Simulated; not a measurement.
**TiCl2: a scan of the volume**

The task, for TiCl2: follow energy and moments against volume.

Method: DFT PBE+U, scalar-relativistic, plane waves, PAW.

### 1 The structure to begin with

The structure is cubic, space group Fm-3m (No. 225). Conventional cell: a = 6.445 Å, b = 6.445 Å, c = 6.445 Å, α = 90.00°, β = 90.00°, γ = 90.00°. Around Ti (site symmetry m-3m) lie 8 Cl at 2.79 Å. Around Cl (site symmetry -43m) lie 4 Ti at 2.79 Å.

As a file:

```cif
data_structure
_symmetry_space_group_name_H-M 'Fm-3m'
_symmetry_Int_Tables_number 225
_cell_length_a 6.4448
_cell_length_b 6.4448
_cell_length_c 6.4448
_cell_angle_alpha 90.000
_cell_angle_beta 90.000
_cell_angle_gamma 90.000
_cell_volume 267.69
loop_
_atom_site_label
_atom_site_type_symbol
_atom_site_symmetry_multiplicity
_atom_site_Wyckoff_symbol
_atom_site_fract_x
_atom_site_fract_y
_atom_site_fract_z
_atom_site_occupancy
Ti1 Ti 4 a 0.00000 0.00000 0.00000 1
Cl1 Cl 8 c 0.25000 0.75000 0.75000 1
```

It is the result of an earlier relaxation at this level (volume 22.31 Å³/atom; gap on the mesh: 4.14 eV, site moments up to 1.7 μB).

The structure is invented: a known structure type filled with these elements, not a reported compound.

### 2 V/V0 = 0.8, start: ferromagnetic

Contents of input.yaml:

```yaml
crystal:
  lattice:
    - [0.0, 2.9914215892, 2.9914215892]
    - [2.9914215892, 0.0, 2.9914215892]
    - [2.9914215892, 2.9914215892, 0.0]
  atoms:
    - { symbol: Ti, position: [0.0, 0.0, 0.0], spin: 1.0 }
    - { symbol: Cl, position: [0.25, 0.25, 0.25] }
    - { symbol: Cl, position: [0.75, 0.75, 0.75] }
basis:
  ecutwfc: 420
kpoints:
  mp_grid: { grid: [6, 6, 6] }
hamiltonian:
  xc: pbe
  hubbard: { sites: [{ species: Ti, l: d, u_eff: 4.0 }] }
scf:
  occupations: { method: gaussian, width: 0.02 }
output:
  forces: true
  stress: true
  eigenvalues: true
  populations: true
magnetization:
  spin_polarized: true
```

Launch:

```bash
> dft run input.yaml --threads 1 --pin off --max-ram 2560MiB --backend cpu --events-out ev --progress --plain --runs-dir out
```

What it wrote:

```text
Warning: RAYON_NUM_THREADS=1 ignored (pool sized by the plan → 1); use --threads N
Ti: projections on atomic orbitals take those of the free atom [Ne] 3s2 3p6 3d2 4s2, of charge +0.00 (hamiltonian.pseudopotentials.projection_atoms); the dataset's partial waves leave at most 4.1e-7 of an orbital's norm unspanned inside its sphere
Cl: projections on atomic orbitals take those of the free atom [Ne] 3s2 3p5, of charge +0.00 (hamiltonian.pseudopotentials.projection_atoms); the dataset's partial waves leave at most 2.1e-7 of an orbital's norm unspanned inside its sphere
Engine: dft, x86_64-unknown-linux-gnu
Pseudopotentials: kind: paw
Pseudopotential: Ti, paw, valence charge 12, recommended cutoff 420 eV (normal), Ti.paw
Pseudopotential: Cl, paw, valence charge 7, recommended cutoff 420 eV (normal), Cl.paw
Functional definition: PBE
  parameter kappa = 0.804
  parameter beta = 0.06672455060314922
  exchange = pbe_x(kappa = kappa, mu = beta*pi^2/3)
  correlation = pbe_c(beta = beta)
Crystal: 3 atoms, lattice volume = 53.538 Å³
Basis set: ecut = 420 eV, 1037 PW (Γ), exchange–correlation on 60×60×60 points (8 copies of the dense FFT grid, shifted against one another)
Bands: 18, of which v1, the nominal top of the filled ones, is band 13 counted from 1 (12 counted from 0)
Symmetry: 48 space group operations
Space group: Fm-3m (ITA 225), of the structure as read, at distance tolerance 3.8e-5 Å
Magnetic group: BNS 225.116 (UNI 1618), of the structure as read, at distance tolerance 3.8e-5 Å
k-points: 16 of 216
Non-local potential: Ti, projectors of the file, l = 0: 3, l = 1: 2, l = 2: 3, l = 3: 1
Non-local potential: Cl, projectors of the file, l = 0: 2, l = 1: 2, l = 2: 2
PAW form: soft (Blöchl's): semilocal exchange-correlation on the pseudo side does not see the compensation charge
PAW one-centre angular grid: Ti, 590 points (default); XC on 64 Gauss nodes
PAW one-centre angular grid: Cl, 110 points (default); XC on 64 Gauss nodes
Initial density: superposition of atomic densities (chi_scale 0.1, normalization cell, long waves kept (reshape's long-wave potential 0.00 eV rms))
Starting moments: Σ|m| = 1 μB on 1 of 3 sites
Initial wavefunctions: pseudopotential atomic-orbital guess
Functional: x = pbe(κ = 0.804, μ = 0.2195149727645171), c = pbe(β = 0.06672455060314922)
SCF iter   1: F=—  HF=-4660.345317 eV  |F-HF|=—  |Δ(HF+E_count)|=         —  Δρ=1.07e-1 (↑1.07e-1 ↓2.85e-2)  dr2=1.33e1  dr2_m=1.04e0  M=2.000 μB ∫|m|=2.476 μB  β_m=1.00  ethr=3.10e-3  ⟨swp⟩=5.8  Hψ=2475  notcnv=0
preconditioner: auto → none  [insulator: Δε(μ)=0.187 eV  Ē_g=8.225 eV  σ=0.020 eV  W_gap=1.00  n_scr=14 (ndim 8)  ℏωp=21.5 eV  f_vac=0.003  D(μ)=0.00/eV (n_scr^D=0)  ε∞_Penn≈7.9]
SCF iter   2: F=—  HF=-4659.208337 eV  |F-HF|=—  |Δ(HF+E_count)|=    1.14e0  Δρ=3.92e-2 (↑3.92e-2 ↓1.45e-2)  dr2=8.41e-1  dr2_m=1.75e-1  M=2.000 μB ∫|m|=2.127 μB  β_m=0.30  ethr=3.10e-3  ⟨swp⟩=3.5  Hψ=1576  notcnv=0  defer=18
SCF iter   3: F=—  HF=-4659.669165 eV  |F-HF|=—  |Δ(HF+E_count)|=   4.61e-1  Δρ=2.15e-2 (↑2.15e-2 ↓1.04e-2)  dr2=1.47e-1  dr2_m=5.06e-2  M=2.000 μB ∫|m|=2.158 μB  β_m=1.00  ethr=3.10e-3  ⟨swp⟩=2.9  Hψ=1024  notcnv=0  defer=18
SCF iter   4: F=—  HF=-4660.084855 eV  |F-HF|=—  |Δ(HF+E_count)|=   4.16e-1  Δρ=7.19e-3 (↑7.19e-3 ↓4.66e-3)  dr2=8.53e-2  dr2_m=1.78e-3  M=2.000 μB ∫|m|=2.171 μB  β_m=1.00  ethr=5.64e-4  ⟨swp⟩=2.9  Hψ=1342  notcnv=0  defer=18
SCF iter   5: F=—  HF=-4660.227118 eV  |F-HF|=—  |Δ(HF+E_count)|=   1.42e-1  Δρ=3.46e-3 (↑3.46e-3 ↓1.86e-3)  dr2=5.38e-3  dr2_m=7.31e-4  M=2.000 μB ∫|m|=2.136 μB  β_m=0.30  ethr=3.28e-4  ⟨swp⟩=3.2  Hψ=1295  notcnv=0  defer=18
SCF iter   6: F=—  HF=-4660.319778 eV  |F-HF|=—  |Δ(HF+E_count)|=   9.27e-2  Δρ=2.34e-3 (↑2.34e-3 ↓5.42e-4)  dr2=4.92e-3  dr2_m=4.71e-4  M=2.000 μB ∫|m|=2.127 μB  β_m=0.30  ethr=2.07e-5  ⟨swp⟩=2.2  Hψ=845  notcnv=0  defer=18
SCF iter   7: F=—  HF=-4660.365373 eV  |F-HF|=—  |Δ(HF+E_count)|=   4.56e-2  Δρ=1.00e-3 (↑1.00e-3 ↓3.59e-4)  dr2=1.81e-4  dr2_m=2.18e-4  M=2.000 μB ∫|m|=2.123 μB  β_m=0.30  ethr=1.89e-5  ⟨swp⟩=2.2  Hψ=975  notcnv=0  defer=18
Mixer restart at iter 7: flushing history
spin-set hold released at iteration 7 (site moments contracting): the magnetisation degrees of freedom join the quasi-Newton model from the next iteration; the mixer history was flushed
SCF iter   8: F=—  HF=-4660.389473 eV  |F-HF|=—  |Δ(HF+E_count)|=   2.41e-2  Δρ=9.00e-4 (↑9.00e-4 ↓3.17e-4)  dr2=1.18e-4  dr2_m=1.68e-4  M=2.000 μB ∫|m|=2.118 μB  β_m=0.65  ethr=6.95e-7  ⟨swp⟩=2.1  Hψ=921  notcnv=0  defer=18
SCF iter   9: F=—  HF=-4660.415112 eV  |F-HF|=—  |Δ(HF+E_count)|=   2.56e-2  Δρ=4.52e-4 (↑4.52e-4 ↓1.93e-4)  dr2=1.94e-4  dr2_m=2.16e-5  M=2.000 μB ∫|m|=2.100 μB  β_m=0.59  ethr=4.53e-7  ⟨swp⟩=2.8  Hψ=1188  notcnv=0  defer=18
SCF iter  10: F=—  HF=-4660.415082 eV  |F-HF|=—  |Δ(HF+E_count)|=   2.99e-5  Δρ=1.98e-4 (↑1.98e-4 ↓1.53e-4)  dr2=1.59e-5  dr2_m=1.09e-5  M=2.000 μB ∫|m|=2.100 μB  β_m=0.63  ethr=4.53e-7  ⟨swp⟩=2.0  Hψ=1225  notcnv=0  defer=18
SCF iter  11: F=—  HF=-4660.415097 eV  |F-HF|=—  |Δ(HF+E_count)|=   1.54e-5  Δρ=9.23e-5 (↑9.23e-5 ↓5.52e-5)  dr2=7.48e-7  dr2_m=2.47e-6  M=2.000 μB ∫|m|=2.098 μB  β_m=0.82  ethr=6.10e-8  ⟨swp⟩=2.5  Hψ=962  notcnv=0  defer=18
SCF iter  12: F=—  HF=-4660.415103 eV  |F-HF|=—  |Δ(HF+E_count)|=   5.70e-6  Δρ=2.48e-5 (↑1.46e-5 ↓2.48e-5)  dr2=3.63e-7  dr2_m=1.13e-7  M=2.000 μB ∫|m|=2.097 μB  β_m=0.72  ethr=2.88e-9  ⟨swp⟩=2.6  Hψ=1031  notcnv=0  defer=18
iter 13 did not close the SCF: its close was put off for a magnetic moment that had not settled (scf_convergence_deferred on its scf_iter line)
SCF iter  13: F=-4660.415103 eV  HF=-4660.415103 eV  |F-HF|=1.10e-8  |Δ(HF+E_count)|=   6.12e-8  Δρ=4.77e-6 (↑4.76e-6 ↓4.77e-6)  dr2=1.07e-9  dr2_m=1.07e-8  M=2.000 μB ∫|m|=2.096 μB  β_m=0.86  ethr=3.85e-10  ⟨swp⟩=5.4  Hψ=2495  notcnv=0
SCF iter  14: F=-4660.415103 eV  HF=-4660.415103 eV  |F-HF|=6.91e-11  |Δ(HF+E_count)|=   1.59e-8  Δρ=3.49e-7 (↑3.49e-7 ↓3.19e-7)  dr2=8.75e-12  dr2_m=5.20e-11  M=2.000 μB ∫|m|=2.096 μB  ethr=4.12e-12  ⟨swp⟩=1.0  Hψ=1819  notcnv=0
SCF 1 converged in 14 iterations: F = -4660.415103 eV  dr2 = 8.75e-12
SCF converged after 14 iterations
Magnetization: 2.0000 μB (14.0000 up, 12.0000 down)
Absolute magnetization: 2.0945 μB (∫|ρ↑−ρ↓|, with the PAW one-centre terms)
Spin contamination: 0.0061 ħ² per cell (⟨S²⟩ above its minimum at these occupations)
Per-site moments (μB) at R_I (Å): [(1.581056449708139, 1.068641924491522), (-0.0061617438842308326, 1.068641924491522), (-0.006161743884230823, 1.068641924491522)]
Free energy (F): -4660.415103 eV
Harris-Foulkes:  -4660.415103 eV  (|F-HF|=6.91e-11)
Internal energy: -4660.415103 eV  (E = F + TS)
E sigma→0 (E₀):  -4660.415103 eV
Fermi energy:    10.242303 eV
--- Per-component energies (eV) ---
  E_band       = -185.421891
  E_kinetic    = 602.977415
  E_local      = -1409.176754  (includes V_loc(G=0)·N_el)
  E_nonlocal   = 70.484906
  E_hartree    = 545.140611
  E_xc         = -314.522085
  E_vxc        = -369.772993  (∫ρ·V_xc dr)
  E_hubbard    = 1.360952  (on-site DFT+U / exact-exchange correction)
  E_vhub       = -2.635939  (the Hubbard potential's part of the band-sum identity)
  E_paw        = -2368.674489  (= ΣΔE_a)
  E_vpaw       = -167.580155  (= ΣTr[D̂ρ^β])
  E_aug_tail   = 0.000313  (compensation charges beyond the density's cutoff)
  E_ewald      = -1788.005971
  E_smearing   = -0.000000  (= −TS)
  E_closure    = 0.000000  (closes the sum)
  Σ components = -4660.415103   (vs F -4660.415103, Δ=0.00e0)
--- Forces (eV/Å), atoms counted from 1 ---
  atom   1  Ti    -0.00000000     0.00000000    -0.00000000
  atom   2  Cl    -0.00000000    -0.00000000     0.00000000
  atom   3  Cl    -0.00000000     0.00000000     0.00000000
  max |Σ_I F_I| component: 1.85e-17 eV/Å
--- Stress (GPa, compression-positive) ---
       16.990357       0.000000       0.000000
        0.000000      16.990357       0.000000
       -0.000000      -0.000000      16.990357
  P = ⅓ Tr σ = 16.9904 GPa (169.904 kbar)
--- Band table (eV; the first three rows and the last of 32) ---
  k-point 0 ↑: bands = ["-47.7322", "-24.0439", "-24.0439", "-24.0439", "-8.0711", "-5.3631", "3.6304", "3.6304", "3.6304", "6.7598", "6.7598", "6.7598", "7.4287", "7.4287", "13.3418", "13.8604", "13.8604", "13.8604"]
  k-point 1 ↑: bands = ["-47.7319", "-24.0499", "-24.0447", "-24.0447", "-7.8868", "-5.5611", "3.7544", "3.7544", "3.8623", "6.0727", "6.0727", "6.1603", "7.9439", "7.9439", "12.8274", "13.5033", "13.5033", "14.3025"]
  k-point 2 ↑: bands = ["-47.7310", "-24.0619", "-24.0463", "-24.0463", "-7.3886", "-6.0630", "4.0476", "4.0476", "4.2667", "5.1862", "5.3417", "5.3417", "8.2092", "8.2092", "12.3955", "13.3260", "13.3260", "15.7650"]
  k-point 15 ↓: bands = ["-46.1709", "-22.5089", "-22.4981", "-22.4929", "-6.7731", "-6.3998", "2.4164", "3.0683", "4.1526", "5.8363", "7.0046", "7.5966", "12.9882", "13.4576", "13.5797", "13.8960", "14.1155", "16.3362"]
Occupation matrices written to <dir>
--- Löwdin populations: 3 sites ---
  site symbol       q [e]    m [muB]
     0     Ti     11.1221     2.0167
     1     Cl      7.3794    -0.0276
     2     Cl      7.3794    -0.0276
  spilling = 0.004583 (of n_electrons = 26.000000)
```

It took 11 s on 1 thread of AMD EPYC (Zen 3), shared host; peak memory 0.37 GiB.

Result: -1553.4717 eV/atom at zero smearing, pressure 16.99 GPa and a gap of 3.93 eV on the mesh. Site moments in spheres: Ti +1.58 μB; cell moment 2.00 μB.

### 3 V/V0 = 0.86, start: ferromagnetic

input.yaml, as its differences from that of step 2:

```diff
@@ -2,5 +2,5 @@
   lattice:
-    - [0.0, 2.9914215892, 2.9914215892]
-    - [2.9914215892, 0.0, 2.9914215892]
-    - [2.9914215892, 2.9914215892, 0.0]
+    - [0.0, 3.0644116994, 3.0644116994]
+    - [3.0644116994, 0.0, 3.0644116994]
+    - [3.0644116994, 3.0644116994, 0.0]
   atoms:
```

Launch:

```bash
> dft run input.yaml --threads 1 --pin off --max-ram 2560MiB --backend cpu --events-out ev --progress --plain --runs-dir out
```

What it wrote:

```text
Warning: RAYON_NUM_THREADS=1 ignored (pool sized by the plan → 1); use --threads N
Ti: projections on atomic orbitals take those of the free atom [Ne] 3s2 3p6 3d2 4s2, of charge +0.00 (hamiltonian.pseudopotentials.projection_atoms); the dataset's partial waves leave at most 4.1e-7 of an orbital's norm unspanned inside its sphere
Cl: projections on atomic orbitals take those of the free atom [Ne] 3s2 3p5, of charge +0.00 (hamiltonian.pseudopotentials.projection_atoms); the dataset's partial waves leave at most 2.1e-7 of an orbital's norm unspanned inside its sphere
Engine: dft, x86_64-unknown-linux-gnu
Pseudopotentials: kind: paw
Pseudopotential: Ti, paw, valence charge 12, recommended cutoff 420 eV (normal), Ti.paw
Pseudopotential: Cl, paw, valence charge 7, recommended cutoff 420 eV (normal), Cl.paw
Functional definition: PBE
  parameter kappa = 0.804
  parameter beta = 0.06672455060314922
  exchange = pbe_x(kappa = kappa, mu = beta*pi^2/3)
  correlation = pbe_c(beta = beta)
Crystal: 3 atoms, lattice volume = 57.553 Å³
Basis set: ecut = 420 eV, 1139 PW (Γ), exchange–correlation on 60×60×60 points (8 copies of the dense FFT grid, shifted against one another)
Bands: 18, of which v1, the nominal top of the filled ones, is band 13 counted from 1 (12 counted from 0)
Symmetry: 48 space group operations
Space group: Fm-3m (ITA 225), of the structure as read, at distance tolerance 3.9e-5 Å
Magnetic group: BNS 225.116 (UNI 1618), of the structure as read, at distance tolerance 3.9e-5 Å
k-points: 16 of 216
Non-local potential: Ti, projectors of the file, l = 0: 3, l = 1: 2, l = 2: 3, l = 3: 1
Non-local potential: Cl, projectors of the file, l = 0: 2, l = 1: 2, l = 2: 2
PAW form: soft (Blöchl's): semilocal exchange-correlation on the pseudo side does not see the compensation charge
PAW one-centre angular grid: Ti, 590 points (default); XC on 64 Gauss nodes
PAW one-centre angular grid: Cl, 110 points (default); XC on 64 Gauss nodes
Initial density: superposition of atomic densities (chi_scale 0.1, normalization cell, long waves kept (reshape's long-wave potential 0.00 eV rms))
Starting moments: Σ|m| = 1 μB on 1 of 3 sites
Initial wavefunctions: pseudopotential atomic-orbital guess
Functional: x = pbe(κ = 0.804, μ = 0.2195149727645171), c = pbe(β = 0.06672455060314922)
SCF iter   1: F=—  HF=-4660.526915 eV  |F-HF|=—  |Δ(HF+E_count)|=         —  Δρ=1.06e-1 (↑1.06e-1 ↓2.63e-2)  dr2=1.36e1  dr2_m=1.12e0  M=2.000 μB ∫|m|=2.555 μB  β_m=1.00  ethr=3.10e-3  ⟨swp⟩=5.9  Hψ=2457  notcnv=0
preconditioner: auto → none  [insulator: Δε(μ)=0.119 eV  Ē_g=7.826 eV  σ=0.020 eV  W_gap=1.00  n_scr=14 (ndim 8)  ℏωp=20.8 eV  f_vac=0.008  D(μ)=0.00/eV (n_scr^D=0)  ε∞_Penn≈8.0]
SCF iter   2: F=—  HF=-4659.480240 eV  |F-HF|=—  |Δ(HF+E_count)|=    1.05e0  Δρ=3.97e-2 (↑3.97e-2 ↓1.41e-2)  dr2=9.46e-1  dr2_m=1.95e-1  M=2.000 μB ∫|m|=2.133 μB  β_m=0.30  ethr=3.10e-3  ⟨swp⟩=3.8  Hψ=1586  notcnv=0  defer=19
SCF iter   3: F=—  HF=-4659.963082 eV  |F-HF|=—  |Δ(HF+E_count)|=   4.83e-1  Δρ=2.20e-2 (↑2.20e-2 ↓1.02e-2)  dr2=1.63e-1  dr2_m=5.74e-2  M=2.000 μB ∫|m|=2.167 μB  β_m=1.00  ethr=3.10e-3  ⟨swp⟩=2.9  Hψ=1045  notcnv=0  defer=19
SCF iter   4: F=—  HF=-4660.414037 eV  |F-HF|=—  |Δ(HF+E_count)|=   4.51e-1  Δρ=8.02e-3 (↑8.02e-3 ↓5.11e-3)  dr2=1.19e-1  dr2_m=2.45e-3  M=2.000 μB ∫|m|=2.183 μB  β_m=1.00  ethr=6.26e-4  ⟨swp⟩=2.8  Hψ=1310  notcnv=0  defer=19
SCF iter   5: F=—  HF=-4660.551875 eV  |F-HF|=—  |Δ(HF+E_count)|=   1.38e-1  Δρ=3.61e-3 (↑3.61e-3 ↓1.92e-3)  dr2=6.63e-3  dr2_m=1.00e-3  M=2.000 μB ∫|m|=2.139 μB  β_m=0.30  ethr=4.58e-4  ⟨swp⟩=3.4  Hψ=1353  notcnv=0  defer=17
SCF iter   6: F=—  HF=-4660.648072 eV  |F-HF|=—  |Δ(HF+E_count)|=   9.62e-2  Δρ=2.29e-3 (↑2.29e-3 ↓4.37e-4)  dr2=4.96e-3  dr2_m=5.83e-4  M=2.000 μB ∫|m|=2.129 μB  β_m=0.30  ethr=2.55e-5  ⟨swp⟩=2.2  Hψ=806  notcnv=0  defer=18
SCF iter   7: F=—  HF=-4660.695120 eV  |F-HF|=—  |Δ(HF+E_count)|=   4.70e-2  Δρ=1.02e-3 (↑1.02e-3 ↓3.62e-4)  dr2=2.73e-4  dr2_m=2.40e-4  M=2.000 μB ∫|m|=2.126 μB  β_m=0.30  ethr=1.91e-5  ⟨swp⟩=2.2  Hψ=966  notcnv=0  defer=18
Mixer restart at iter 7: flushing history
spin-set hold released at iteration 7 (site moments contracting): the magnetisation degrees of freedom join the quasi-Newton model from the next iteration; the mixer history was flushed
SCF iter   8: F=—  HF=-4660.719763 eV  |F-HF|=—  |Δ(HF+E_count)|=   2.46e-2  Δρ=8.48e-4 (↑8.48e-4 ↓3.37e-4)  dr2=1.24e-4  dr2_m=1.67e-4  M=2.000 μB ∫|m|=2.120 μB  β_m=0.65  ethr=1.05e-6  ⟨swp⟩=2.1  Hψ=884  notcnv=0  defer=18
SCF iter   9: F=—  HF=-4660.745667 eV  |F-HF|=—  |Δ(HF+E_count)|=   2.59e-2  Δρ=4.79e-4 (↑4.79e-4 ↓1.83e-4)  dr2=2.66e-4  dr2_m=2.19e-5  M=2.000 μB ∫|m|=2.102 μB  β_m=0.56  ethr=4.77e-7  ⟨swp⟩=2.8  Hψ=1171  notcnv=0  defer=18
SCF iter  10: F=—  HF=-4660.745602 eV  |F-HF|=—  |Δ(HF+E_count)|=   6.49e-5  Δρ=1.81e-4 (↑1.81e-4 ↓1.41e-4)  dr2=6.40e-6  dr2_m=1.10e-5  M=2.000 μB ∫|m|=2.102 μB  β_m=0.68  ethr=4.77e-7  ⟨swp⟩=2.0  Hψ=1225  notcnv=0  defer=18
SCF iter  11: F=—  HF=-4660.745624 eV  |F-HF|=—  |Δ(HF+E_count)|=   2.19e-5  Δρ=7.97e-5 (↑7.97e-5 ↓4.93e-5)  dr2=5.84e-7  dr2_m=2.10e-6  M=2.000 μB ∫|m|=2.100 μB  β_m=0.84  ethr=2.46e-8  ⟨swp⟩=2.2  Hψ=987  notcnv=0  defer=18
SCF iter  12: F=—  HF=-4660.745629 eV  |F-HF|=—  |Δ(HF+E_count)|=   4.98e-6  Δρ=1.67e-5 (↑1.07e-5 ↓1.67e-5)  dr2=2.14e-7  dr2_m=5.40e-8  M=2.000 μB ∫|m|=2.099 μB  β_m=0.75  ethr=2.25e-9  ⟨swp⟩=2.5  Hψ=1047  notcnv=0  defer=18
iter 13 did not close the SCF: its close was put off for a magnetic moment that had not settled (scf_convergence_deferred on its scf_iter line)
SCF iter  13: F=-4660.745629 eV  HF=-4660.745629 eV  |F-HF|=9.12e-9  |Δ(HF+E_count)|=   1.29e-8  Δρ=4.45e-6 (↑4.45e-6 ↓3.67e-6)  dr2=1.28e-9  dr2_m=8.20e-9  M=2.000 μB ∫|m|=2.098 μB  β_m=0.87  ethr=3.85e-10  ⟨swp⟩=7.5  Hψ=2735  notcnv=0
SCF iter  14: F=-4660.745629 eV  HF=-4660.745629 eV  |F-HF|=9.64e-11  |Δ(HF+E_count)|=   1.32e-8  Δρ=4.35e-7 (↑4.35e-7 ↓3.76e-7)  dr2=1.88e-11  dr2_m=7.86e-11  M=2.000 μB ∫|m|=2.098 μB  ethr=4.93e-12  ⟨swp⟩=1.0  Hψ=1866  notcnv=0
SCF 1 converged in 14 iterations: F = -4660.745629 eV  dr2 = 1.88e-11
Symmetry: 8 space group operations
k-points: 36 of 216
Initial density: read from a saved state, or passed on in memory by an earlier SCF of this step, an earlier step, the calling program or the single point that the run made first
Starting moments: Σ|m| = 1 μB on 1 of 3 sites; this step starts from the density that it was given
Initial wavefunctions: those read from a saved state, or passed on in memory by an earlier step or the calling program
iter 1 solved again at ethr=1.00e-12 eV; its pass at ethr=3.85e-6 eV (dr2=1.89e-11 eV) is discarded
SCF iter   1: F=—  HF=-4660.745629 eV  |F-HF|=—  |Δ(HF+E_count)|=         —  Δρ=4.36e-7 (↑4.36e-7 ↓3.77e-7)  dr2=1.89e-11  dr2_m=7.88e-11  M=2.000 μB ∫|m|=2.098 μB  ethr=1.00e-12  ⟨swp⟩=1.0  Hψ=7562  notcnv=0
preconditioner: auto → none  [insulator: Δε(μ)=4.223 eV  Ē_g=10.867 eV  σ=0.020 eV  W_gap=1.00  n_scr=14 (ndim 8)  ℏωp=20.8 eV  f_vac=0.047  D(μ)=0.00/eV (n_scr^D=0)  ε∞_Penn≈4.7]
an SCF along what the orbitals of the run's state read of its open shells (or to have them read: on a GPU, or by another smearing), with 40 of the crystal's symmetry operations given up (36 k-points in place of 16), reached no lower state that the run goes on to. This is no proof of a minimum
SCF converged after 14 iterations
Magnetization: 2.0000 μB (14.0000 up, 12.0000 down)
Absolute magnetization: 2.0968 μB (∫|ρ↑−ρ↓|, with the PAW one-centre terms)
Spin contamination: 0.0058 ħ² per cell (⟨S²⟩ above its minimum at these occupations)
Per-site moments (μB) at R_I (Å): [(1.6213634554892489, 1.0947165814755402), (-0.009904502469763304, 1.0947165814755402), (-0.00990450246976333, 1.0947165814755402)]
Free energy (F): -4660.745629 eV
Harris-Foulkes:  -4660.745629 eV  (|F-HF|=9.64e-11)
Internal energy: -4660.745629 eV  (E = F + TS)
E sigma→0 (E₀):  -4660.745629 eV
Fermi energy:    9.249838 eV
--- Per-component energies (eV) ---
  E_band       = -209.148156
  E_kinetic    = 599.069627
  E_local      = -1468.193648  (includes V_loc(G=0)·N_el)
  E_nonlocal   = 70.440889
  E_hartree    = 563.762046
  E_xc         = -313.127159
  E_vxc        = -367.859723  (∫ρ·V_xc dr)
  E_hubbard    = 1.216982  (on-site DFT+U / exact-exchange correction)
  E_vhub       = -2.788047  (the Hubbard potential's part of the band-sum identity)
  E_paw        = -2368.496569  (= ΣΔE_a)
  E_vpaw       = -167.341725  (= ΣTr[D̂ρ^β])
  E_aug_tail   = 0.000310  (compensation charges beyond the density's cutoff)
  E_ewald      = -1745.418106
  E_smearing   = -0.000000  (= −TS)
  E_closure    = -0.000000  (closes the sum)
  Σ components = -4660.745629   (vs F -4660.745629, Δ=0.00e0)
--- Forces (eV/Å), atoms counted from 1 ---
  atom   1  Ti    -0.00000000     0.00000000    -0.00000000
  atom   2  Cl    -0.00000000    -0.00000000    -0.00000000
  atom   3  Cl     0.00000000    -0.00000000     0.00000000
  max |Σ_I F_I| component: 9.25e-18 eV/Å
--- Stress (GPa, compression-positive) ---
        9.797347      -0.000000       0.000000
       -0.000000       9.797347       0.000000
       -0.000000       0.000000       9.797347
  P = ⅓ Tr σ = 9.7973 GPa (97.973 kbar)
--- Band table (eV; the first three rows and the last of 32) ---
  k-point 0 ↑: bands = ["-48.8977", "-25.1921", "-25.1921", "-25.1921", "-8.6333", "-6.3128", "3.0117", "3.0117", "3.0117", "5.7955", "5.7955", "5.7955", "6.4096", "6.4096", "11.8654", "12.6011", "12.6011", "12.6011"]
  k-point 1 ↑: bands = ["-48.8975", "-25.1961", "-25.1927", "-25.1927", "-8.4732", "-6.4741", "3.1228", "3.1228", "3.1936", "5.1908", "5.1908", "5.2326", "6.8505", "6.8505", "11.7822", "12.3340", "12.3340", "12.7777"]
  k-point 2 ↑: bands = ["-48.8969", "-25.2040", "-25.1937", "-25.1937", "-8.0399", "-6.8947", "3.3875", "3.3875", "3.5060", "4.3371", "4.5281", "4.5281", "7.0893", "7.0893", "11.3613", "12.1545", "12.1545", "14.2930"]
  k-point 15 ↓: bands = ["-47.3164", "-23.6297", "-23.6225", "-23.6191", "-7.5286", "-7.1941", "1.8398", "2.4423", "3.4272", "4.9781", "6.0484", "6.5493", "12.0804", "12.3361", "12.4645", "12.7405", "13.0802", "15.0709"]
Occupation matrices written to <dir>
--- Löwdin populations: 3 sites ---
  site symbol       q [e]    m [muB]
     0     Ti     11.0549     2.0241
     1     Cl      7.4172    -0.0277
     2     Cl      7.4172    -0.0277
  spilling = 0.004258 (of n_electrons = 26.000000)
```

It took 15 s on 1 thread of AMD EPYC (Zen 3), shared host; peak memory 0.46 GiB.

Read-out: -1553.5819 eV/atom at zero smearing, pressure 9.80 GPa and a gap of 4.22 eV on the mesh. Site moments in spheres: Ti +1.62 μB; cell moment 2.00 μB.

(Part 1 of 3 ends here.)
